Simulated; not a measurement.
# TaCuN2: the cost of one run

Method: DFT PBE+U (U = 4 eV, J = 0.9 eV on Cu d, Ta d), plane waves, PAW, no spin–orbit coupling unless a run says so.

1 further run of the same task is left out (it didn't finish).

### Step 1. Starting point

Symmetry: R-3m, No. 166, trigonal system. The conventional cell has a = 3.136 Å, b = 3.136 Å, c = 17.438 Å, α = 90.00°, β = 90.00°, γ = 120.00°. Ta (site symmetry -3m) has 6 N at 1.99 Å as nearest neighbours. Cu (site symmetry -3m) is surrounded by 2 N at 2.08 Å. Around N (site symmetry 3m) lie 3 Ta at 1.99 Å and 1 Cu at 2.08 Å.

Structure file:

```
Ta Cu N
1.0
     1.56800    0.90529    5.81267
    -1.56800    0.90529    5.81267
     0.00000   -3.62114   11.62534
Ta Cu N
2 2 4
Direct
  0.50000 0.50000 0.25000
  0.50000 0.50000 0.75000
  0.00000 0.00000 0.00000
  0.00000 0.00000 0.50000
  0.11900 0.11900 0.05950
  0.88100 0.88100 0.44050
  0.11900 0.11900 0.55950
  0.88100 0.88100 0.94050
```

### Step 2. Ferromagnetic start, free, symmetry kept, no search

The input, input.yaml:

```yaml
crystal:
  lattice:
    - [1.56800068, 0.90528562, 5.81266905]
    - [-1.56800068, 0.90528562, 5.81266905]
    - [0.0, -3.62114246, 11.6253381]
  atoms:
    - { symbol: Ta, position: [0.5, 0.5, 0.25], spin: 1.0 }
    - { symbol: Cu, position: [0.0, 0.0, 0.0], spin: 1.0 }
    - { symbol: "N", position: [0.119, 0.119, 0.0595] }
    - { symbol: "N", position: [0.881, 0.881, 0.4405] }
    - { symbol: Ta, position: [0.5, 0.5, 0.75], spin: 1.0 }
    - { symbol: Cu, position: [0.0, 0.0, 0.5], spin: 1.0 }
    - { symbol: "N", position: [0.119, 0.119, 0.5595] }
    - { symbol: "N", position: [0.881, 0.881, 0.9405] }
basis:
  ecutwfc: 420
  ecutrho_ratio: 4
kpoints:
  mp_grid: { grid: [7, 7, 4] }
hamiltonian:
  xc: pbe
  hubbard:
    sites:
      - { site: 0, l: d, u: 4.0, j: 0.9 }
      - { site: 1, l: d, u: 4.0, j: 0.9 }
      - { site: 4, l: d, u: 4.0, j: 0.9 }
      - { site: 5, l: d, u: 4.0, j: 0.9 }
scf:
  occupations: { method: gaussian, width: 0.05 }
  lower_state_search: "off"
  max_iter: 150
output:
  forces: true
  stress: true
  eigenvalues: true
  populations: true
  hubbard:
    sites:
      - { site: 0, l: d }
      - { site: 1, l: d }
      - { site: 4, l: d }
      - { site: 5, l: d }
magnetization:
  spin_polarized: true
```

The run is started by

```console
$ dft run input.yaml --threads 4 --pin off --max-ram 6144MiB --backend cpu --events-out ev --progress --plain --runs-dir out
```

Q: Estimate wall time and peak memory on 4 threads of Arm Neoverse N1, shared host.

About 35 s, with a peak of 0.92 GiB.
